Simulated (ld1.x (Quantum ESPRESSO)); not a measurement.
# Pa: related potentials compared

Aim: generate and test one potential in full, then change a few of its settings and see what happens to hardness, ghosts and transferability.

Method: ld1.x (Quantum ESPRESSO) 7.5, Wu–Cohen, scalar-relativistic.

3 further runs of the same task are left out: 3 that didn't finish.

## 1. Starting point

Typed settings, in words:

- element: protactinium (Pa, Z = 91)
- type: norm-conserving RRKJ (Kleinman–Bylander form)
- frozen core: [Xe] 4f14 5d10
- valence charge: 13
- reference configuration: 5f2 6s2 6p6 6d1 7s0 7p0 (charge +2)
- partial waves: 6s (bound): rc 1.46 bohr; 6p (bound): rc 2.18 bohr; 6d (bound): rc 2.00 bohr; 5f (bound): rc 1.06 bohr
- local potential: the f channel
- core correction: not asked for

The nodes and maxima of the atom's own shells, from an earlier all-electron run, set the scale for the radii.

All-electron outer shells of the reference configuration (Wu–Cohen, scalar-relativistic, ld1.x):

```json
{"shell": "5p", "level (eV)": "-209.72", "outermost node (bohr)": "0.41", "outermost maximum (bohr)": "0.71"}
{"shell": "5d", "level (eV)": "-105.91", "outermost node (bohr)": "0.43", "outermost maximum (bohr)": "0.82"}
{"shell": "6s", "level (eV)": "-58.59", "outermost node (bohr)": "0.80", "outermost maximum (bohr)": "1.39"}
{"shell": "6p", "level (eV)": "-35.22", "outermost node (bohr)": "0.91", "outermost maximum (bohr)": "1.65"}
{"shell": "5f", "level (eV)": "-15.08", "outermost node (bohr)": "0.45", "outermost maximum (bohr)": "1.11"}
{"shell": "7s", "level (eV)": "-14.50", "outermost node (bohr)": "1.78", "outermost maximum (bohr)": "3.24"}
{"shell": "6d", "level (eV)": "-13.96", "outermost node (bohr)": "1.10", "outermost maximum (bohr)": "2.34"}
{"shell": "7p", "level (eV)": "-9.83", "outermost node (bohr)": "2.19", "outermost maximum (bohr)": "4.22"}
```

## 2. Generation of the first potential

Pa.in

```
 &input
   title='Pa', zed=91., rel=1, dft='WC', iswitch=3,
   config='[Rn] 5f2 6d1 7s0 7p0',
   nld=4, rlderiv=2.35, eminld=-6.0, emaxld=5.0, deld=0.02
 /
 &inputp
   pseudotype=2, tm=.false., rho0=0.001, lloc=3,
   nlcc=.false.,
   file_pseudopw='Pa.UPF', file_wfcaegen='ae.wfc', file_wfcncgen='nc.wfc', file_beta='beta', file_chi='chi'
 /
4
6S  1  0   2.00   0.00  1.46  1.46  0.0
6P  2  1   6.00   0.00  2.18  2.18  0.0
6D  3  2   1.00   0.00  2.00  2.00  0.0
5F  4  3   2.00   0.00  1.06  1.06  0.0
 &test
   configts(1)='5f2 6s2 6p6 6d1 7s0 7p0'
 /
```

On the command line:

```console
$ ld1.x < Pa.in > Pa.out
```

The output, Pa.out (without the banner and most projector matrices):

```text
     Program LD1 v.7.5
     --------------------------- All-electron run ----------------------------

     Pa
     scalar relativistic calculation

     atomic number is 91.00
     dft =WC   lsd =0 sic =0 latt =0  beta=0.20 tr2=1.0E-14
     Exchange-correlation= WC
                           (   1   4  11   4   0   0   0)
     mesh =1291 r(mesh) = 100.90107 a.u. xmin = -7.00 dx = 0.01250
     1 Ry =  13.60569312 eV, c = 137.03599908

     n l     nl                  e(Ry)          e(Ha)          e(eV)
     1 0     1S 1( 2.00)     -8309.6766     -4154.8383   -113058.9092
     2 0     2S 1( 2.00)     -1547.9182      -773.9591    -21060.5006
     2 1     2P 1( 6.00)     -1290.2152      -645.1076    -17554.2726
     3 0     3S 1( 2.00)      -389.9924      -194.9962     -5306.1169
     3 1     3P 1( 6.00)      -318.2914      -159.1457     -4330.5751
     4 0     4S 1( 2.00)       -99.3164       -49.6582     -1351.2689
     4 1     4P 1( 6.00)       -75.8963       -37.9481     -1032.6212
     3 2     3D 1(10.00)      -255.2080      -127.6040     -3472.2814
     5 0     5S 1( 2.00)       -22.6004       -11.3002      -307.4940
     5 1     5P 1( 6.00)       -15.4139        -7.7070      -209.7173
     4 2     4D 1(10.00)       -52.0242       -26.0121      -707.8253
     6 0     6S 1( 2.00)        -4.3061        -2.1531       -58.5876
     5 2     5D 1(10.00)        -7.7839        -3.8920      -105.9060
     4 3     4F 1(14.00)       -26.5887       -13.2944      -361.7578
     6 1     6P 1( 6.00)        -2.5887        -1.2943       -35.2210
     5 3     5F 1( 2.00)        -1.1085        -0.5543       -15.0823
     6 2     6D 1( 1.00)        -1.0261        -0.5130       -13.9602
     7 0     7S 1( 0.00)        -1.0656        -0.5328       -14.4985
     7 1     7P 1( 0.00)        -0.7222        -0.3611        -9.8260

     final scf error:  2.9E-15 reached in  30 iterations

     Etot =  -54407.238466 Ry,  -27203.619233 Ha, -740248.190232 eV

     Ekin =   63778.372249 Ry,   31889.186125 Ha,  867748.960707 eV
     Encl = -137471.950696 Ry,  -68735.975348 Ha,-1870401.174192 eV
     Eh   =   20207.851730 Ry,   10103.925865 Ha,  274941.829309 eV
     Exc  =    -921.511748 Ry,    -460.755874 Ha,  -12537.806055 eV

     normalization and overlap integrals

     s(1S/1S) =  1.000000  <r> =   0.0139  <r2> =    0.0003  r(max) =   0.0082
     s(2S/2S) =  1.000000  <r> =   0.0582  <r2> =    0.0040  r(max) =   0.0492
     s(2P/2P) =  1.000000  <r> =   0.0541  <r2> =    0.0036  r(max) =   0.0419
     s(3S/3S) =  1.000000  <r> =   0.1502  <r2> =    0.0258  r(max) =   0.1390
     s(3P/3P) =  1.000000  <r> =   0.1543  <r2> =    0.0276  r(max) =   0.1407
     s(4S/4S) =  1.000000  <r> =   0.3258  <r2> =    0.1197  r(max) =   0.3093
     s(4P/4P) =  1.000000  <r> =   0.3507  <r2> =    0.1396  r(max) =   0.3293
     s(3D/3D) =  1.000000  <r> =   0.1403  <r2> =    0.0230  r(max) =   0.1152
     s(5S/5S) =  1.000000  <r> =   0.6817  <r2> =    0.5192  r(max) =   0.6467
     s(5P/5P) =  1.000000  <r> =   0.7679  <r2> =    0.6617  r(max) =   0.7147
     s(4D/4D) =  1.000000  <r> =   0.3643  <r2> =    0.1527  r(max) =   0.3334
     s(6S/6S) =  1.000000  <r> =   1.5076  <r2> =    2.5372  r(max) =   1.3863
     s(5D/5D) =  1.000000  <r> =   0.9068  <r2> =    0.9342  r(max) =   0.8201
     s(4F/4F) =  1.000000  <r> =   0.3623  <r2> =    0.1539  r(max) =   0.2906
     s(6P/6P) =  1.000000  <r> =   1.8483  <r2> =    3.8323  r(max) =   1.6514
     s(5F/5F) =  1.000000  <r> =   1.5380  <r2> =    2.9224  r(max) =   1.1070
     s(6D/6D) =  1.000000  <r> =   2.7856  <r2> =    8.8692  r(max) =   2.3435
     s(7S/7S) =  1.000000  <r> =   3.5800  <r2> =   14.2832  r(max) =   3.2435
     s(7P/7P) =  1.000000  <r> =   4.5930  <r2> =   23.4607  r(max) =   4.2171

     ------------------------ End of All-electron run ------------------------

     --------------------- Generating NC pseudopotential ---------------------

      Generating local pot.: lloc=3, matching radius rcloc =   1.0600

      Wfc   6S  rcut= 1.476  Estimated cut-off energy=       21.23 Ry
      Using 4 Bessel functions for this wfc, rho(0) = 0.001
      This function has    0 nodes for 0 < r <    1.476

      Wfc   6P  rcut= 2.202  Estimated cut-off energy=       37.14 Ry
      This function has    0 nodes for 0 < r <    2.202

      Wfc   6D  rcut= 1.992  Estimated cut-off energy=       57.06 Ry
      This function has    0 nodes for 0 < r <    1.992

     ------------------- End of pseudopotential generation -------------------

     [... the all-electron block is printed once more ...]


     Computing logarithmic derivative in   2.35823

       Warning: n=2, l=0 expected 1 nodes, found 2
       Setting wfc to zero for this iteration
       (This warning will only be printed once per wavefunction)

       Warning: n=3, l=1 expected 1 nodes, found 2
       Setting wfc to zero for this iteration
       (This warning will only be printed once per wavefunction)

     Computing logarithmic derivative in   2.35823
     Computing the partial wave expansion
     R is outside the sphere for l=    0 j= 0.00
     R is outside the sphere for l=    1 j= 0.00
     R is outside the sphere for l=    2 j= 0.00
       no projector for channel:   3

     ---------------------- Testing the pseudopotential ----------------------

     Pa
     scalar relativistic calculation

     atomic number is 91.00   valence charge is 13.00
     dft =WC   lsd =0 sic =0 latt =0  beta=0.20 tr2=1.0E-14
     mesh =1291 r(mesh) = 100.90107 xmin = -7.00 dx = 0.01250

     n l     nl             e AE (Ry)        e PS (Ry)    De AE-PS (Ry)
     4 3     5F   1( 2.00)       -1.10853       -1.10824       -0.00029
     1 0     6S   1( 2.00)       -4.30611       -4.30613        0.00002
     2 1     6P   1( 6.00)       -2.58869       -2.58870        0.00000
     3 2     6D   1( 1.00)       -1.02606       -1.02606       -0.00000
     2 0     7S   1( 0.00)       -1.06562       -1.06562        0.00000
     3 1     7P   1( 0.00)       -0.72220       -0.72220        0.00000

     eps = 9.2E-15  iter = 28

     Etot =  -54407.238466 Ry,  -27203.619233 Ha, -740248.190232 eV
     Etotps =   -84.213612 Ry,     -42.106806 Ha,   -1145.784565 eV

     Ekin =      35.934395 Ry,      17.967198 Ha,     488.912354 eV
     Encl =    -185.029603 Ry,     -92.514802 Ha,   -2517.456002 eV
     Ehrt =      59.768222 Ry,      29.884111 Ha,     813.188092 eV
     Ecxc =      -9.725826 Ry,      -4.862913 Ha,    -132.326604 eV
     Epseu=      14.839200 Ry,       7.419600 Ha,     201.897595 eV

     ---------------------- End of pseudopotential test ----------------------
```

It took 5.9 s on 1 thread, shared host. (Generation and the later configuration tests together.)

Partial waves on a coarse radial grid (AE all-electron, PS pseudo):

| r (bohr) | 5f AE | 5f PS |
| --- | --- | --- |
| 0.109 | -0.1657 | 0.0018 |
| 0.218 | -0.3992 | 0.0252 |
| 0.327 | -0.3083 | 0.1028 |
| 0.436 | -0.0363 | 0.2416 |
| 0.545 | 0.2560 | 0.4100 |
| 0.654 | 0.4967 | 0.5669 |
| 0.763 | 0.6673 | 0.6904 |
| 0.872 | 0.7735 | 0.7774 |
| 0.981 | 0.8290 | 0.8291 |
| 1.090 | 0.8479 | 0.8479 |
| 1.199 | 0.8417 | 0.8417 |
| 1.308 | 0.8191 | 0.8191 |
| 1.417 | 0.7862 | 0.7862 |
| 1.526 | 0.7471 | 0.7471 |
| 1.635 | 0.7049 | 0.7049 |
| 1.744 | 0.6614 | 0.6614 |
| 1.853 | 0.6181 | 0.6181 |
| 1.962 | 0.5759 | 0.5759 |
| 2.071 | 0.5352 | 0.5352 |
| 2.180 | 0.4964 | 0.4964 |
| 2.289 | 0.4597 | 0.4597 |
| 2.398 | 0.4251 | 0.4251 |
| 2.507 | 0.3926 | 0.3926 |
| 2.616 | 0.3622 | 0.3622 |
| 2.725 | 0.3338 | 0.3338 |
| 2.834 | 0.3073 | 0.3073 |

## 3. Testing the new file in other configurations

Pa.test.in

```
 &input
   title='Pa', zed=91., rel=1, dft='WC', iswitch=2,
   config='[Rn] 5f2 6d1 7s0 7p0'
 /
 &test
   file_pseudo='Pa.UPF', nconf=8,
   configts(1)='5f2 6s2 6p6 6d1 7s0 7p0',
   configts(2)='5f2 6s2 6p6 6d1 7s2 7p0',
   configts(3)='5f2 6s2 6p6 6d1 7s1 7p0',
   configts(4)='5f2 6s2 6p6 6d0 7s0 7p0',
   configts(5)='5f2 6s2 6p5 6d1 7s2 7p0',
   configts(6)='5f2 6s2 6p6 6d2 7s0 7p0',
   configts(7)='5f2 6s1 6p6 6d1 7s2 7p0',
   configts(8)='5f2 6s2 6p6 6d1 7s1.5 7p0'
 /
```

On the command line:

```console
$ ld1.x < Pa.test.in > Pa.test.out
```

Pa.test.out, the pseudopotential blocks, each with the warnings that came before it:

```text
     Warning: n=2, l=0 expected 1 nodes, found 2
     Warning: n=3, l=1 expected 1 nodes, found 2
     ---------------------- Testing the pseudopotential ----------------------

     Pa
     scalar relativistic calculation

     atomic number is 91.00   valence charge is 13.00
     dft =WC   lsd =0 sic =0 latt =0  beta=0.20 tr2=1.0E-14
     mesh =1291 r(mesh) = 100.90107 xmin = -7.00 dx = 0.01250

     n l     nl             e AE (Ry)        e PS (Ry)    De AE-PS (Ry)
     4 3     5F   1( 2.00)       -1.10853       -1.10824       -0.00029
     1 0     6S   1( 2.00)       -4.30611       -4.30613        0.00002
     2 1     6P   1( 6.00)       -2.58869       -2.58870        0.00000
     3 2     6D   1( 1.00)       -1.02606       -1.02606       -0.00000
     2 0     7S   1( 0.00)       -1.06562       -1.06562        0.00000
     3 1     7P   1( 0.00)       -0.72220       -0.72220        0.00000

     eps = 4.1E-15  iter = 28

     Etot =  -54407.238466 Ry,  -27203.619233 Ha, -740248.190231 eV
     Etotps =   -84.213612 Ry,     -42.106806 Ha,   -1145.784565 eV

     Ekin =      35.934395 Ry,      17.967198 Ha,     488.912354 eV
     Encl =    -185.029603 Ry,     -92.514802 Ha,   -2517.456002 eV
     Ehrt =      59.768222 Ry,      29.884111 Ha,     813.188092 eV
     Ecxc =      -9.725826 Ry,      -4.862913 Ha,    -132.326604 eV
     Epseu=      14.839200 Ry,       7.419600 Ha,     201.897595 eV

     ---------------------- End of pseudopotential test ----------------------

     BEWARE! Errors in PS-KS equations
     Warning: n=1, l=0 expected 0 nodes, found 1
     Warning: n=2, l=1 expected 0 nodes, found 1
     Warning: n=3, l=2 expected 0 nodes, found 1
     ---------------------- Testing the pseudopotential ----------------------

     Pa
     [...]
     n l     nl             e AE (Ry)        e PS (Ry)    De AE-PS (Ry)
     4 3     5F   1( 2.00)       -0.17212       -0.00000       -0.17212  !
     1 0     6S   1( 2.00)       -3.35894       -0.01113       -3.34781  !
     2 1     6P   1( 6.00)       -1.64584       -0.00000       -1.64584  !
     3 2     6D   1( 1.00)       -0.17532       -0.00000       -0.17532  !
     2 0     7S   1( 2.00)       -0.30865       -0.01623       -0.29243  !
     3 1     7P   1( 0.00)       -0.08231       -0.08231        0.00000

     eps = 3.7E-15  iter =107

     Etot =  -54408.590161 Ry,  -27204.295081 Ha, -740266.580990 eV
     Etotps =    -1.042942 Ry,      -0.521471 Ha,     -14.189945 eV
     dEtot_ae =      -1.351696 Ry
     dEtot_ps =      83.170671 Ry,   Delta E=     -84.522366 Ry

     [...]
     ---------------------- End of pseudopotential test ----------------------

     BEWARE! Errors in PS-KS equations
     ---------------------- Testing the pseudopotential ----------------------

     Pa
     [...]
     n l     nl             e AE (Ry)        e PS (Ry)    De AE-PS (Ry)
     4 3     5F   1( 2.00)       -0.60810       -1.10824        0.50013  !
     1 0     6S   1( 2.00)       -3.79895       -4.30613        0.50719  !
     2 1     6P   1( 6.00)       -2.08566       -2.58870        0.50304  !
     3 2     6D   1( 1.00)       -0.57621       -1.02606        0.44985  !
     2 0     7S   1( 1.00)       -0.67163       -0.87312        0.20149  !
     3 1     7P   1( 0.00)       -0.38300       -0.38300        0.00000

     eps = 7.9E-15  iter = 41

     Etot =  -54408.103134 Ry,  -27204.051567 Ha, -740259.954641 eV
     Etotps =   -85.086728 Ry,     -42.543364 Ha,   -1157.663909 eV
     dEtot_ae =      -0.864668 Ry
     dEtot_ps =      -0.873116 Ry,   Delta E=       0.008447 Ry

     [...]
     ---------------------- End of pseudopotential test ----------------------

     ---------------------- Testing the pseudopotential ----------------------

     Pa
     [...]
     n l     nl             e AE (Ry)        e PS (Ry)    De AE-PS (Ry)
     4 3     5F   1( 2.00)       -1.78553       -1.78253       -0.00300
     1 0     6S   1( 2.00)       -4.99560       -4.99394       -0.00165
     2 1     6P   1( 6.00)       -3.25644       -3.25606       -0.00038
     3 2     6D   1( 0.00)       -1.60810       -1.60855        0.00045
     2 0     7S   1( 0.00)       -1.56492       -1.56492        0.00000
     3 1     7P   1( 0.00)       -1.14632       -1.14632        0.00000

     eps = 8.5E-15  iter = 36

     Etot =  -54405.926562 Ry,  -27202.963281 Ha, -740230.340874 eV
     Etotps =   -82.901167 Ry,     -41.450583 Ha,   -1127.927837 eV
     dEtot_ae =       1.311904 Ry
     dEtot_ps =       1.312445 Ry,   Delta E=      -0.000542 Ry

     [...]
     ---------------------- End of pseudopotential test ----------------------

     BEWARE! Errors in PS-KS equations
     ---------------------- Testing the pseudopotential ----------------------

     Pa
     [...]
     n l     nl             e AE (Ry)        e PS (Ry)    De AE-PS (Ry)
     4 3     5F   1( 2.00)       -0.85296       -2.68218        1.82922  !
     1 0     6S   1( 2.00)       -4.05102       -5.89732        1.84629  !
     2 1     6P   1( 5.00)       -2.30082       -4.10691        1.80609  !
     3 2     6D   1( 1.00)       -0.70791       -0.91743        0.20952  !
     2 0     7S   1( 2.00)       -0.76103       -0.76103        0.00000
     3 1     7P   1( 0.00)       -0.43616       -0.43616        0.00000

     eps = 7.6E-15  iter = 43

     Etot =  -54406.628996 Ry,  -27203.314498 Ha, -740239.897972 eV
     Etotps =   -81.662479 Ry,     -40.831239 Ha,   -1111.074625 eV
     dEtot_ae =       0.609470 Ry
     dEtot_ps =       2.551133 Ry,   Delta E=      -1.941664 Ry

     [...]
     ---------------------- End of pseudopotential test ----------------------

     ---------------------- Testing the pseudopotential ----------------------

     Pa
     [...]
     n l     nl             e AE (Ry)        e PS (Ry)    De AE-PS (Ry)
     4 3     5F   1( 2.00)       -0.52138       -0.52269        0.00132
     1 0     6S   1( 2.00)       -3.70649       -3.70767        0.00118
     2 1     6P   1( 6.00)       -2.00112       -2.00141        0.00029
     3 2     6D   1( 2.00)       -0.51597       -0.51577       -0.00020
     2 0     7S   1( 0.00)       -0.62295       -0.80984        0.18689  !
     3 1     7P   1( 0.00)       -0.35058       -0.35058        0.00000

     eps = 6.0E-15  iter = 28

     Etot =  -54408.002085 Ry,  -27204.001043 Ha, -740258.579805 eV
     Etotps =   -84.977293 Ry,     -42.488647 Ha,   -1156.174974 eV
     dEtot_ae =      -0.763620 Ry
     dEtot_ps =      -0.763681 Ry,   Delta E=       0.000061 Ry

     [...]
     ---------------------- End of pseudopotential test ----------------------

     BEWARE! Errors in PS-KS equations
     ---------------------- Testing the pseudopotential ----------------------

     Pa
     [...]
     n l     nl             e AE (Ry)        e PS (Ry)    De AE-PS (Ry)
     4 3     5F   1( 2.00)       -0.91724       -2.76543        1.84819  !
     1 0     6S   1( 1.00)       -4.10908       -5.96768        1.85860  !
     2 1     6P   1( 6.00)       -2.34169       -4.16089        1.81920  !
     3 2     6D   1( 1.00)       -0.72179       -0.72518        0.00339
     2 0     7S   1( 2.00)       -0.76435       -0.76435        0.00000
     3 1     7P   1( 0.00)       -0.43642       -0.43642        0.00000

     eps = 4.9E-15  iter = 64

     Etot =  -54404.870785 Ry,  -27202.435392 Ha, -740215.976294 eV
     Etotps =   -79.678255 Ry,     -39.839127 Ha,   -1084.077881 eV
     dEtot_ae =       2.367681 Ry
     dEtot_ps =       4.535358 Ry,   Delta E=      -2.167677 Ry

     [...]
     ---------------------- End of pseudopotential test ----------------------

     BEWARE! Errors in PS-KS equations
     ---------------------- Testing the pseudopotential ----------------------

     Pa
     [...]
     n l     nl             e AE (Ry)        e PS (Ry)    De AE-PS (Ry)
     4 3     5F   1( 2.00)       -0.38103       -1.10824        0.72721  !
     1 0     6S   1( 2.00)       -3.56954       -4.30613        0.73659  !
     2 1     6P   1( 6.00)       -1.85667       -2.58870        0.73203  !
     3 2     6D   1( 1.00)       -0.36867       -1.02606        0.65738  !
     2 0     7S   1( 1.50)       -0.48587       -0.84549        0.35962  !
     3 1     7P   1( 0.00)       -0.22749       -0.22749        0.00000

     eps = 5.7E-15  iter = 59

     Etot =  -54408.392090 Ry,  -27204.196045 Ha, -740263.886090 eV
     Etotps =   -85.481851 Ry,     -42.740926 Ha,   -1163.039833 eV
     dEtot_ae =      -1.153624 Ry
     dEtot_ps =      -1.268239 Ry,   Delta E=       0.114614 Ry

     [...]
     ---------------------- End of pseudopotential test ----------------------
```

5 tests gave no usable energy difference (5f2 6s2 6p6 6d1 7s2 7p0; 5f2 6s2 6p6 6d1 7s1 7p0; 5f2 6s2 6p5 6d1 7s2 7p0; 5f2 6s1 6p6 6d1 7s2 7p0; others).

The tests as a table, with energies relative to 5f2 6s2 6p6 6d1 7s0 7p0.

```csv
valence configuration,charge,ΔE all-electron (eV),error AE − PS (meV)
5f2 6s2 6p6 6d0 7s0 7p0,+3,17.849,-7.4
5f2 6s2 6p6 6d2 7s0 7p0,+1,-10.390,+0.8
```

## 4. Does it scatter like the atom?

Taken from the files of the generation run. The phase is arctan(r·u′/u) with u = r·R, unwrapped, with energies in Ry. A pole is an energy at which the radial function vanishes at the test radius. The pseudo phase is shifted by a multiple of π to meet the all-electron one at the reference energy. Levels narrower than the energy grid can be missing from the poles. The last column is the largest difference on the grid between −1 and +1 Ry.

```tsv
channel	radius (bohr)	reference (Ry)	poles AE	poles PS	window around the reference with phases within 0.05 rad (Ry)	largest difference near zero (rad)
s	2.36	-4.31	-3.74	-3.75, 3.15	below -0.6	0.772
p	2.36	-2.59	-1.29	-1.31	below 1.5	0.019
d	2.36	-1.03	2.03	-5.26, 1.88	-5.2 to 3.9	0.007
f	2.36	-1.11	-0.63	-0.63	the whole range	0.000
```

Phases (rad) along the scan:

| E (Ry) | s AE | s PS | f AE | f PS |
| --- | --- | --- | --- | --- |
| -6.00 | 1.255 | 1.254 | 1.386 | 1.386 |
| -5.48 | 1.152 | 1.151 | 1.376 | 1.376 |
| -4.96 | 0.768 | 0.764 | 1.364 | 1.364 |
| -4.44 | -1.068 | -1.068 | 1.349 | 1.349 |
| -3.92 | -1.519 | -1.519 | 1.330 | 1.330 |
| -3.40 | -1.637 | -1.638 | 1.304 | 1.304 |
| -2.88 | -1.700 | -1.703 | 1.265 | 1.265 |
| -2.36 | -1.748 | -1.753 | 1.197 | 1.197 |
| -1.84 | -1.795 | -1.805 | 1.027 | 1.027 |
| -1.32 | -1.849 | -1.867 | -0.104 | -0.103 |
| -0.80 | -1.921 | -1.959 | -1.475 | -1.474 |
| -0.28 | -2.030 | -2.121 | -1.683 | -1.683 |
| 0.24 | -2.224 | -2.497 | -1.789 | -1.789 |
| 0.76 | -2.632 | -3.404 | -1.889 | -1.890 |
| 1.28 | -3.386 | -4.145 | -2.029 | -2.030 |
| 1.80 | -3.998 | -4.433 | -2.292 | -2.296 |
| 2.32 | -4.285 | -4.573 | -2.913 | -2.925 |
| 2.84 | -4.429 | -4.665 | -3.796 | -3.808 |
| 3.36 | -4.515 | -4.745 | -4.238 | -4.244 |
| 3.88 | -4.571 | -4.840 | -4.429 | -4.433 |
| 4.40 | -4.612 | -5.020 | -4.531 | -4.534 |
| 4.92 | -4.643 | -5.769 | -4.596 | -4.598 |

(Continued in part 2 of 2.)
